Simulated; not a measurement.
# Te8Mo3W: one candidate of a structure search, part 2 of 3

The task: take a trial cell of Te8Mo3W to zero force and stress, then test the end with a random kick.

DFT PBE, scalar-relativistic, plane waves, PAW. Earlier steps stand in the parts before.

## 3. Relaxation on the finer mesh

The input, input.yaml:

```yaml
crystal:
  lattice:
    - [3.5561542, 0.0, 0.0]
    - [-1.7780771, 3.0797199, 0.0]
    - [0.0, 0.0, 35.0609238]
  atoms:
    - { symbol: Te, position: [0.3333333, 0.6666667, 0.948239] }
    - { symbol: Te, position: [0.3333333, 0.6666667, 0.198666] }
    - { symbol: Te, position: [0.3333333, 0.6666667, 0.448443] }
    - { symbol: Te, position: [0.3333333, 0.6666667, 0.698221] }
    - { symbol: Te, position: [0.3333333, 0.6666667, 0.801334] }
    - { symbol: Te, position: [0.3333333, 0.6666667, 0.051761] }
    - { symbol: Te, position: [0.3333333, 0.6666667, 0.301779] }
    - { symbol: Te, position: [0.3333333, 0.6666667, 0.551557] }
    - { symbol: Mo, position: [0.0, 0.0, 0.749778] }
    - { symbol: Mo, position: [0.0, 0.0, 0.250222] }
    - { symbol: Mo, position: [0.0, 0.0, 0.5] }
    - { symbol: W, position: [0.0, 0.0, 0.0] }
basis:
  ecutwfc: 420
kpoints:
  mp_grid: { grid: [12, 12, 1] }
hamiltonian:
  xc: pbe
scf:
  occupations: { method: gaussian, width: 0.02 }
output:
  forces: true
  stress: true
  eigenvalues: true
  write_density: true
  write_potential: true
  elf: true
  volumetric_format: npy
relax:
  adjacent_minimum: "off"
  f_tol: 0.01
  max_steps: 80
  cell: { stress_tol: 0.05 }
```

Command:

```
$ dft run input.yaml --threads 4 --pin off --max-ram 8192MiB --backend cpu --events-out ev --progress --plain --runs-dir out
```

The log of the run:

```text
Warning: RAYON_NUM_THREADS=4 ignored (pool sized by the plan → 4); use --threads N
Engine: dft, aarch64-unknown-linux-gnu
Pseudopotentials: kind: paw
Pseudopotential: Te, paw, valence charge 16, recommended cutoff 420 eV (normal), Te.paw
Pseudopotential: Mo, paw, valence charge 14, recommended cutoff 420 eV (normal), Mo.paw
Pseudopotential: W, paw, valence charge 14, recommended cutoff 420 eV (normal), W.paw
Functional definition: PBE
  parameter kappa = 0.804
  parameter beta = 0.06672455060314922
  exchange = pbe_x(kappa = kappa, mu = beta*pi^2/3)
  correlation = pbe_c(beta = beta)
Crystal: 12 atoms, lattice volume = 383.986 Å³
Basis set: ecut = 420 eV, 7407 PW (Γ), exchange–correlation on 48×48×480 points (8 copies of the dense FFT grid, shifted against one another)
Bands: 111, of which v1, the nominal top of the filled ones, is band 92 counted from 1 (91 counted from 0)
Symmetry: 12 space group operations
Space group: P-6m2 (ITA 187), of the structure as read, at distance tolerance 7.3e-5 Å
k-points: 19 of 144 (time reversal used)
Non-local potential: Te, projectors of the file, l = 0: 2, l = 1: 2, l = 2: 2, l = 3: 2
Non-local potential: Mo, projectors of the file, l = 0: 3, l = 1: 2, l = 2: 2, l = 3: 1
Non-local potential: W, projectors of the file, l = 0: 3, l = 1: 2, l = 2: 2, l = 3: 1
PAW form: soft (Blöchl's): semilocal exchange-correlation on the pseudo side does not see the compensation charge
PAW one-centre angular grid: Te, 590 points (default); XC on 64 Gauss nodes
PAW one-centre angular grid: Mo, 590 points (default); XC on 64 Gauss nodes
PAW one-centre angular grid: W, 590 points (default); XC on 64 Gauss nodes
Initial density: superposition of atomic densities (neutral atoms: chi_scale 0, normalization atom), corrected by the library's trained network
Initial wavefunctions: pseudopotential atomic-orbital guess
Functional: x = pbe(κ = 0.804, μ = 0.2195149727645171), c = pbe(β = 0.06672455060314922)
SCF iter   1: F=—  HF=-81095.112703 eV  |F-HF|=—  |Δ(HF+E_count)|=         —  Δρ=4.16e-3  dr2=2.55e-2  ethr=1.77e-3  ⟨swp⟩=7.2  Hψ=8466  notcnv=0  defer=2
preconditioner: auto → Resta (q_TF=auto, 2.413 Å⁻¹)  ε∞=6.1  [insulator: Δε(μ)=1.001 eV  Ē_g=7.143 eV  σ=0.020 eV  W_gap=1.00  n_scr=116 (ndim 8)  ℏωp=16.1 eV  f_vac=0.224  D(μ)=0.00/eV (n_scr^D=0)  ε∞_Penn≈6.1]
SCF iter   2: F=—  HF=-81095.130011 eV  |F-HF|=—  |Δ(HF+E_count)|=   1.73e-2  Δρ=2.36e-3  dr2=9.10e-3  ethr=1.38e-5  ⟨swp⟩=2.1  Hψ=3744  notcnv=0  defer=223
SCF iter   3: F=—  HF=-81095.140527 eV  |F-HF|=—  |Δ(HF+E_count)|=   1.05e-2  Δρ=2.79e-4  dr2=8.58e-4  ethr=4.94e-6  ⟨swp⟩=2.1  Hψ=2660  notcnv=0  defer=223
SCF iter   4: F=—  HF=-81095.140692 eV  |F-HF|=—  |Δ(HF+E_count)|=   1.65e-4  Δρ=1.63e-4  dr2=4.68e-4  ethr=4.66e-7  ⟨swp⟩=2.0  Hψ=2570  notcnv=0  defer=223
SCF iter   5: F=—  HF=-81095.140693 eV  |F-HF|=—  |Δ(HF+E_count)|=   1.32e-6  Δρ=8.54e-5  dr2=1.05e-4  ethr=2.54e-7  ⟨swp⟩=2.0  Hψ=2418  notcnv=0  defer=223
SCF iter   6: F=—  HF=-81095.140709 eV  |F-HF|=—  |Δ(HF+E_count)|=   1.56e-5  Δρ=6.89e-5  dr2=6.76e-5  ethr=5.72e-8  ⟨swp⟩=2.0  Hψ=2562  notcnv=0  defer=223
SCF iter   7: F=—  HF=-81095.140959 eV  |F-HF|=—  |Δ(HF+E_count)|=   2.51e-4  Δρ=3.39e-5  dr2=1.40e-5  ethr=3.67e-8  ⟨swp⟩=2.0  Hψ=2426  notcnv=0  defer=223
SCF iter   8: F=—  HF=-81095.140961 eV  |F-HF|=—  |Δ(HF+E_count)|=   1.38e-6  Δρ=1.14e-5  dr2=2.40e-6  ethr=7.62e-9  ⟨swp⟩=2.0  Hψ=2393  notcnv=0  defer=223
SCF iter   9: F=—  HF=-81095.140962 eV  |F-HF|=—  |Δ(HF+E_count)|=   6.87e-7  Δρ=8.69e-6  dr2=2.01e-6  ethr=1.30e-9  ⟨swp⟩=2.1  Hψ=2548  notcnv=0  defer=223
SCF iter  10: F=—  HF=-81095.140961 eV  |F-HF|=—  |Δ(HF+E_count)|=   1.66e-7  Δρ=3.07e-6  dr2=2.27e-7  ethr=1.09e-9  ⟨swp⟩=2.0  Hψ=2413  notcnv=0  defer=223
SCF iter  11: F=-81095.140961 eV  HF=-81095.140961 eV  |F-HF|=7.16e-9  |Δ(HF+E_count)|=   2.59e-8  Δρ=1.89e-6  dr2=4.71e-8  ethr=5.43e-11  ⟨swp⟩=15.6  Hψ=15107  notcnv=0
SCF 1 converged in 11 iterations: F = -81095.140961 eV  dr2 = 4.71e-8
relax step   1: F+E_penalty+E_count = -81095.14096136 eV  Δ(F+E_penalty+E_count) = +0.000e0 eV  max|allowed force component| = 4.289e-4 eV/Å  Δτ_max = 0.0000 Å  P = +0.002 GPa  Ω = 383.986 Å³  (11 SCF iters, dr2 threshold 1.00e-7 eV, accepted)
Initial density: handed on by an earlier stage of this run
Initial wavefunctions: pseudopotential atomic-orbital guess (no wavefunctions were taken with the density)
iter 1 solved again at ethr=6.85e-8 eV; its pass at ethr=3.10e-3 eV (dr2=1.26e-4 eV) is discarded
SCF iter   1: F=—  HF=-81095.140711 eV  |F-HF|=—  |Δ(HF+E_count)|=         —  Δρ=1.85e-6  dr2=4.52e-8  ethr=6.85e-8  ⟨swp⟩=4.1  Hψ=15133  notcnv=0
preconditioner: auto → Resta (q_TF=auto, 2.413 Å⁻¹)  ε∞=6.1  [insulator: Δε(μ)=0.884 eV  Ē_g=7.147 eV  σ=0.020 eV  W_gap=1.00  n_scr=116 (ndim 8)  ℏωp=16.1 eV  f_vac=0.227  D(μ)=0.00/eV (n_scr^D=0)  ε∞_Penn≈6.1]
SCF iter   2: F=—  HF=-81095.140961 eV  |F-HF|=—  |Δ(HF+E_count)|=   2.50e-4  Δρ=1.21e-6  dr2=2.55e-8  ethr=2.45e-11  ⟨swp⟩=3.3  Hψ=4534  notcnv=0
SCF iter   3: F=—  HF=-81095.140961 eV  |F-HF|=—  |Δ(HF+E_count)|=   6.58e-9  Δρ=8.69e-7  dr2=1.53e-8  ethr=1.39e-11  ⟨swp⟩=2.0  Hψ=2430  notcnv=0
SCF iter   4: F=—  HF=-81095.140961 eV  |F-HF|=—  |Δ(HF+E_count)|=   3.70e-9  Δρ=5.21e-7  dr2=2.23e-9  ethr=8.31e-12  ⟨swp⟩=2.3  Hψ=2836  notcnv=0
SCF iter   5: F=—  HF=-81095.140961 eV  |F-HF|=—  |Δ(HF+E_count)|=   1.21e-9  Δρ=3.21e-7  dr2=9.51e-10  ethr=1.21e-12  ⟨swp⟩=2.0  Hψ=2639  notcnv=0
SCF iter   6: F=—  HF=-81095.140961 eV  |F-HF|=—  |Δ(HF+E_count)|=  8.15e-10  Δρ=1.54e-7  dr2=2.12e-10  ethr=1.00e-12  ⟨swp⟩=2.0  Hψ=2372  notcnv=0
SCF iter   7: F=—  HF=-81095.140961 eV  |F-HF|=—  |Δ(HF+E_count)|=  4.37e-10  Δρ=1.53e-7  dr2=2.57e-10  ethr=1.00e-12  ⟨swp⟩=7.1  Hψ=9413  notcnv=0
SCF iter   8: F=-81095.140961 eV  HF=-81095.140961 eV  |F-HF|=4.37e-11  |Δ(HF+E_count)|=  1.16e-10  Δρ=3.28e-8  dr2=2.02e-11  ethr=1.00e-12  ⟨swp⟩=5.9  Hψ=9718  notcnv=0
SCF 2 converged in 8 iterations: F = -81095.140961 eV  dr2 = 2.02e-11
relax step   2: F+E_penalty+E_count = -81095.14096138 eV  Δ(F+E_penalty+E_count) = -2.481e-8 eV  max|allowed force component| = 4.451e-4 eV/Å  Δτ_max = 0.0000 Å  P = +0.002 GPa  Ω = 383.986 Å³  stress off target by 6.51e-3 GPa  SCF on the basis re-selected at this cell (its energy is not comparable with the rows above)  (8 SCF iters)
basis re-selected at this cell: Δ(F+E_penalty+E_count) = -2.481e-8 eV, ΔP = +0.000 GPa vs the last step (what re-selecting the basis moved, of the pressure what is left beyond the Pulay correction that the steps carried, after the strain that the cell walked since its last selection, with what the two solves' SCF thresholds leave and, on support functions, any second-order correction that the steps lacked; it is no measure of the basis error at this ecutwfc). This SCF's stress stands 6.51e-3 GPa from its target on what of the cell is left free (relax.cell.stress_tol is 5.00e-2 GPa) and its largest allowed force component is 4.45e-4 eV/Å (relax.f_tol is 1.00e-2 eV/Å): within both
SCF converged after 8 iterations
Free energy (F): -81095.140961 eV
Harris-Foulkes:  -81095.140961 eV  (|F-HF|=4.37e-11)
Internal energy: -81095.140961 eV  (E = F + TS)
E sigma→0 (E₀):  -81095.140961 eV
Fermi energy:    9.248934 eV
--- Per-component energies (eV) ---
  E_band       = -3005.119826
  E_kinetic    = 3219.870536
  E_local      = -25542.368507  (includes V_loc(G=0)·N_el)
  E_nonlocal   = -2047.628326
  E_hartree    = 13362.783190
  E_xc         = -1811.033071
  E_vxc        = -1758.161631  (∫ρ·V_xc dr)
  E_paw        = -55469.182370  (= ΣΔE_a)
  E_vpaw       = -3602.396420  (= ΣTr[D̂ρ^β])
  E_aug_tail   = -0.001451  (compensation charges beyond the density's cutoff)
  E_ewald      = -12807.580962
  E_smearing   = -0.000000  (= −TS)
  E_closure    = -0.000000  (closes the sum)
  Σ components = -81095.140961   (vs F -81095.140961, Δ=0.00e0)
--- Forces (eV/Å), atoms counted from 1 ---
  atom   1  Te    -0.00000000    -0.00000000     0.00033908
  atom   2  Te     0.00000000    -0.00000000    -0.00044505
  atom   3  Te    -0.00000000    -0.00000000    -0.00008509
  atom   4  Te    -0.00000000    -0.00000000    -0.00013258
  atom   5  Te     0.00000000    -0.00000000     0.00044505
  atom   6  Te    -0.00000000    -0.00000000    -0.00033908
  atom   7  Te    -0.00000000    -0.00000000     0.00013258
  atom   8  Te    -0.00000000    -0.00000000     0.00008509
  atom   9  Mo     0.00000000     0.00000000    -0.00016403
  atom  10  Mo     0.00000000     0.00000000     0.00016403
  atom  11  Mo     0.00000000     0.00000000     0.00000000
  atom  12  W     -0.00000000     0.00000000     0.00000000
  max |Σ_I F_I| component: 5.55e-17 eV/Å
--- Stress (GPa, compression-positive) ---
       -0.000805       0.000000       0.000000
        0.000000      -0.000805       0.000000
        0.000000       0.000000       0.006515
  P = ⅓ Tr σ = 0.0016 GPa (0.016 kbar)
--- Band table (eV; the first three rows and the last of 19) ---
  k-point 0: bands = ["-65.0835", "-52.0747", "-52.0747", "-52.0747", "-29.3315", "-29.3160", "-29.3160", "-27.8927", "-27.8927", "-27.8927", "-27.8927", "-27.8927", "-27.8927", "-27.8824", "-27.8824", "-27.8824", "-27.8824", "-27.8824", "-27.8824", "-27.8237", "-27.8237", "-27.8237", "-27.8237", "-27.8237", "-27.8237", "-27.8132", "-27.8132", "-27.8132", "-27.8132", "-27.8132", "-27.8132", "-27.8114", "-27.8114", "-27.8009", "-27.8009", "-27.7994", "-27.7994", "-27.7994", "-27.7908", "-27.7908", "-27.7908", "-27.7500", "-27.7500", "-27.7390", "-27.7384", "-27.7384", "-27.7303", "-26.2166", "-26.2165", "-26.2165", "-26.0916", "-26.0916", "-26.0916", "-26.0916", "-26.0916", "-26.0916", "-4.1811", "-3.9178", "-3.9138", "-3.9097", "-3.0268", "-2.9904", "-2.9839", "-2.9763", "3.2341", "3.6567", "3.7004", "3.7521", "6.6483", "6.8551", "6.8947", "6.9782", "6.9782", "6.9784", "6.9784", "6.9787", "6.9787", "6.9950", "6.9950", "7.1472", "7.7443", "7.7443", "7.7446", "7.7446", "7.7450", "7.7450", "7.8991", "7.8991", "8.0635", "8.1973", "8.2414", "8.3575", "11.6484", "11.6484", "11.6529", "11.6529", "11.6575", "11.6575", "11.8434", "11.8434", "11.9180", "11.9180", "11.9236", "11.9236", "11.9285", "11.9285", "12.1080", "12.1080", "12.9168", "13.3138", "13.4076"]
  k-point 1: bands = ["-65.0833", "-52.0742", "-52.0742", "-52.0742", "-29.3326", "-29.3216", "-29.3177", "-27.8920", "-27.8920", "-27.8920", "-27.8912", "-27.8912", "-27.8912", "-27.8834", "-27.8834", "-27.8834", "-27.8812", "-27.8812", "-27.8812", "-27.8243", "-27.8243", "-27.8243", "-27.8240", "-27.8240", "-27.8240", "-27.8149", "-27.8149", "-27.8149", "-27.8133", "-27.8133", "-27.8133", "-27.8102", "-27.8101", "-27.8015", "-27.8001", "-27.7989", "-27.7989", "-27.7989", "-27.7901", "-27.7901", "-27.7901", "-27.7501", "-27.7490", "-27.7408", "-27.7378", "-27.7367", "-27.7296", "-26.2124", "-26.2124", "-26.2124", "-26.1000", "-26.1000", "-26.1000", "-26.0931", "-26.0931", "-26.0931", "-4.0816", "-3.8245", "-3.8206", "-3.8164", "-2.9621", "-2.9254", "-2.9190", "-2.9115", "3.3491", "3.7600", "3.8035", "3.8554", "6.5281", "6.6933", "6.7145", "6.7300", "6.7664", "6.7680", "6.7682", "6.8891", "7.0550", "7.0552", "7.0556", "7.0765", "7.6189", "7.6194", "7.6199", "7.7545", "7.7867", "7.8164", "7.8547", "7.9388", "8.0672", "8.1974", "8.2338", "8.3370", "11.2526", "11.2619", "11.2812", "11.3417", "11.3933", "11.4296", "11.5071", "11.5698", "11.7157", "11.7197", "11.7257", "11.7307", "11.7366", "11.7404", "11.9112", "11.9612", "13.2215", "13.5650", "13.6221"]
  k-point 2: bands = ["-65.0828", "-52.0728", "-52.0728", "-52.0728", "-29.3368", "-29.3357", "-29.3224", "-27.8902", "-27.8902", "-27.8902", "-27.8873", "-27.8873", "-27.8873", "-27.8862", "-27.8862", "-27.8862", "-27.8778", "-27.8778", "-27.8778", "-27.8258", "-27.8258", "-27.8258", "-27.8246", "-27.8246", "-27.8246", "-27.8195", "-27.8195", "-27.8194", "-27.8136", "-27.8136", "-27.8136", "-27.8072", "-27.8067", "-27.8033", "-27.7980", "-27.7975", "-27.7975", "-27.7975", "-27.7883", "-27.7883", "-27.7882", "-27.7505", "-27.7458", "-27.7438", "-27.7363", "-27.7339", "-27.7278", "-26.2010", "-26.2010", "-26.2010", "-26.1230", "-26.1230", "-26.1229", "-26.0973", "-26.0973", "-26.0973", "-3.7921", "-3.5538", "-3.5499", "-3.5458", "-2.7745", "-2.7370", "-2.7309", "-2.7238", "3.6754", "4.0465", "4.0889", "4.1404", "6.0402", "6.1970", "6.1980", "6.2019", "6.2084", "6.3080", "6.3151", "6.4035", "7.2723", "7.2727", "7.2733", "7.3050", "7.3111", "7.3117", "7.3123", "7.4065", "7.6699", "7.7482", "7.7715", "7.9169", "8.0189", "8.1079", "8.1325", "8.2155", "10.4862", "10.5547", "10.6024", "10.7351", "10.7530", "10.8339", "10.8601", "11.1212", "11.2502", "11.2555", "11.2608", "11.4660", "11.9068", "11.9134", "11.9197", "12.2192", "13.5222", "13.8814", "13.9299"]
  k-point 18: bands = ["-65.0802", "-52.0659", "-52.0659", "-52.0659", "-29.3832", "-29.3712", "-29.3501", "-27.8950", "-27.8950", "-27.8950", "-27.8759", "-27.8759", "-27.8758", "-27.8719", "-27.8719", "-27.8719", "-27.8714", "-27.8714", "-27.8714", "-27.8422", "-27.8422", "-27.8422", "-27.8317", "-27.8317", "-27.8316", "-27.8183", "-27.8183", "-27.8183", "-27.8183", "-27.8183", "-27.8182", "-27.8013", "-27.8002", "-27.7983", "-27.7931", "-27.7931", "-27.7931", "-27.7879", "-27.7797", "-27.7797", "-27.7797", "-27.7559", "-27.7552", "-27.7285", "-27.7230", "-27.7229", "-27.7193", "-26.1942", "-26.1942", "-26.1942", "-26.1550", "-26.1550", "-26.1550", "-26.1475", "-26.1475", "-26.1475", "-1.7627", "-1.7034", "-1.7003", "-1.6968", "-1.5164", "-1.4762", "-1.4724", "-1.4683", "3.8343", "4.1054", "4.1773", "4.1809", "4.1847", "4.3077", "4.3123", "4.3172", "4.7617", "4.8682", "4.8736", "4.8793", "5.5979", "5.6223", "5.6767", "5.7021", "5.7033", "5.7131", "5.7239", "5.7429", "6.8293", "6.8965", "6.9047", "6.9679", "8.6101", "8.6167", "8.6232", "8.8071", "9.6908", "9.6925", "9.6942", "9.8755", "10.4528", "10.4957", "10.5349", "10.8797", "11.0599", "11.1076", "11.1539", "11.6235", "12.5134", "12.6187", "12.7045", "12.9760", "13.2534", "13.5092", "13.5739"]
--- Relaxed structure (1 steps of the walk, 1 accepted, 1 SCFs on fresh bases) ---
  F+E_penalty+E_count = -81095.14096138 eV   max|allowed force component| = 4.451e-4 eV/Å   (the final SCF, on the basis selected at the relaxed cell)
  cell:  # Å, volume = 383.9858 Å³
    - [3.5561542132936474, 0.0, 0.0]
    - [-1.7780771066468237, 3.0797198884873636, 0.0]
    - [0.0, 0.0, 35.0609238]
  atoms:
    - { symbol: Te, position: [0.33333333333333326, 0.6666666666666666, 0.9482390000000002] }
    - { symbol: Te, position: [0.33333333333333326, 0.6666666666666666, 0.19866600000000004] }
    - { symbol: Te, position: [0.33333333333333326, 0.6666666666666666, 0.44844300000000004] }
    - { symbol: Te, position: [0.33333333333333326, 0.6666666666666666, 0.698221] }
    - { symbol: Te, position: [0.33333333333333326, 0.6666666666666666, 0.8013340000000001] }
    - { symbol: Te, position: [0.33333333333333326, 0.6666666666666666, 0.05176100000000001] }
    - { symbol: Te, position: [0.33333333333333326, 0.6666666666666666, 0.3017790000000001] }
    - { symbol: Te, position: [0.33333333333333326, 0.6666666666666666, 0.5515570000000001] }
    - { symbol: Mo, position: [-7.40148672054363e-17, 2.055968662156881e-17, 0.749778] }
    - { symbol: Mo, position: [-7.40148672054363e-17, 2.055968662156881e-17, 0.250222] }
    - { symbol: Mo, position: [-7.40148672054363e-17, 2.055968662156881e-17, 0.5] }
    - { symbol: W, position: [-7.40148672054363e-17, 2.055968662156881e-17, 0.0] }
```

Run time: 70 s. Hardware: 4 threads of Arm Neoverse V2, shared host; peak memory 1.5 GiB.

The steps of the relaxation:

```
step  energy from step 1 (eV/cell)  largest force component (eV/Å)  pressure (GPa)  volume (Å³)
   1                        0.0000                          0.0004            0.00       383.99
   2                        0.0000                          0.0004            0.00       383.99
```

Step 1 is the start. Step 2 repeats the geometry before it on a plane-wave basis chosen anew for that cell, so its energy need not be comparable with the rows above.

|  | before | after | change |
| --- | --- | --- | --- |
| a (Å) | 3.556 | 3.556 | 0.0 % |
| b (Å) | 3.556 | 3.556 | 0.0 % |
| c (Å) | 35.061 | 35.061 | 0.0 % |
| volume (Å³/atom) | 32.00 | 32.00 | 0.0 % |
| shortest distance (Å) | 2.735 | 2.735 | 0.0 % |
| space group (0.01 Å) | P-6m2 | P-6m2 | same |

The run keeps the 12 symmetry operations of the start, so it could not have lowered the symmetry.

Density in a lattice plane of the grid's cell (edges 3.56 and 35.06 Å, at 0.000 of the third edge), which holds Mo and W.

Ten even steps from '0' (0.01 e/Å³) to '9' (6.30 e/Å³):
```
000000
000000
000000
000000
960006
000000
000000
000000
000000
960006
000000
000000
000000
000000
960006
000000
000000
000000
000000
560006
```
Columns run along the first of these edges and rows up along the second, over one cell in 6 and 20 even steps from the bottom left corner. Atoms in the plane (fractional): Mo at (1.00, 0.75), Mo at (1.00, 0.25), Mo at (1.00, 0.50), W at (1.00, 0.00).

ELF in the same plane.

Ten even steps from ' ' (0.00) to '@' (0.74):
```
--++##**##++
    --**--  
    --++--  
::++##**##++
--@@::==::@@
::++##**##++
    --**--  
    --++--  
::++##**##++
--@@::==::@@
::++##**##++
    --++--  
    --**--  
::++##**##++
--@@::==::@@
::++##**##++
    --++--  
    --**--  
--++##**##++
  @@::==::@@
```
Columns run along the first of these edges and rows up along the second, over one cell in 6 and 20 even steps from the bottom left corner. Atoms in the plane (fractional): Mo at (1.00, 0.75), Mo at (1.00, 0.25), Mo at (1.00, 0.50), W at (1.00, 0.00).

Both are smooth fields of the valence electrons: close to the nuclei they are not physical.

The highest ELF values outside the cores: 0.86 beside Te, off the lines to its neighbours, 1.4 Å from Te; 0.67 on the Te–W line, 1.2 Å from Te; 0.65 on the Te–Mo line, 1.2 Å from Te.

## 4. Reference for the kick test

The input, input.yaml:

```yaml
crystal:
  lattice:
    - [3.5561542133, 0.0, 0.0]
    - [-1.7780771066, 3.0797198885, 0.0]
    - [0.0, 0.0, 35.0609238]
  atoms:
    - { symbol: Te, position: [0.3333333333, 0.6666666667, 0.948239] }
    - { symbol: Te, position: [0.3333333333, 0.6666666667, 0.198666] }
    - { symbol: Te, position: [0.3333333333, 0.6666666667, 0.448443] }
    - { symbol: Te, position: [0.3333333333, 0.6666666667, 0.698221] }
    - { symbol: Te, position: [0.3333333333, 0.6666666667, 0.801334] }
    - { symbol: Te, position: [0.3333333333, 0.6666666667, 0.051761] }
    - { symbol: Te, position: [0.3333333333, 0.6666666667, 0.301779] }
    - { symbol: Te, position: [0.3333333333, 0.6666666667, 0.551557] }
    - { symbol: Mo, position: [1.0, 0.0, 0.749778] }
    - { symbol: Mo, position: [1.0, 0.0, 0.250222] }
    - { symbol: Mo, position: [1.0, 0.0, 0.5] }
    - { symbol: W, position: [1.0, 0.0, 0.0] }
basis:
  ecutwfc: 420
kpoints:
  mp_grid: { grid: [6, 6, 1] }
hamiltonian:
  xc: pbe
scf:
  occupations: { method: gaussian, width: 0.1 }
  lower_state_search: "off"
output:
  forces: true
  stress: true
  eigenvalues: true
```

Command:

```
$ dft run input.yaml --threads 4 --pin off --max-ram 8192MiB --backend cpu --events-out ev --progress --plain --runs-dir out
```

The log of the run (excerpt; [...] marks lines left out):

```text
Warning: RAYON_NUM_THREADS=4 ignored (pool sized by the plan → 4); use --threads N
[...]
[... 5 set-up lines as earlier in the session ...]
[...]
Crystal: 12 atoms, lattice volume = 383.986 Å³
[...]
  atom   5  Te    -0.00000000     0.00000000     0.00455363
  atom   6  Te     0.00000000    -0.00000000     0.00380645
  atom   7  Te     0.00000000     0.00000000     0.00425298
  atom   8  Te    -0.00000000     0.00000000     0.00417330
[...]
--- Stress (GPa, compression-positive) ---
       -0.006736       0.000000      -0.000000
        0.000000      -0.006736      -0.000000
       -0.000000      -0.000000       0.030203
  P = ⅓ Tr σ = 0.0056 GPa (0.056 kbar)
--- Band table (eV; the first three rows and the last of 7) ---
[...]
```

Run time: 8.6 s. Hardware: 4 threads of Arm Neoverse V2, shared host; peak memory 1.2 GiB.

The cell holds 12 atoms.

(Continued in part 3 of 3.)
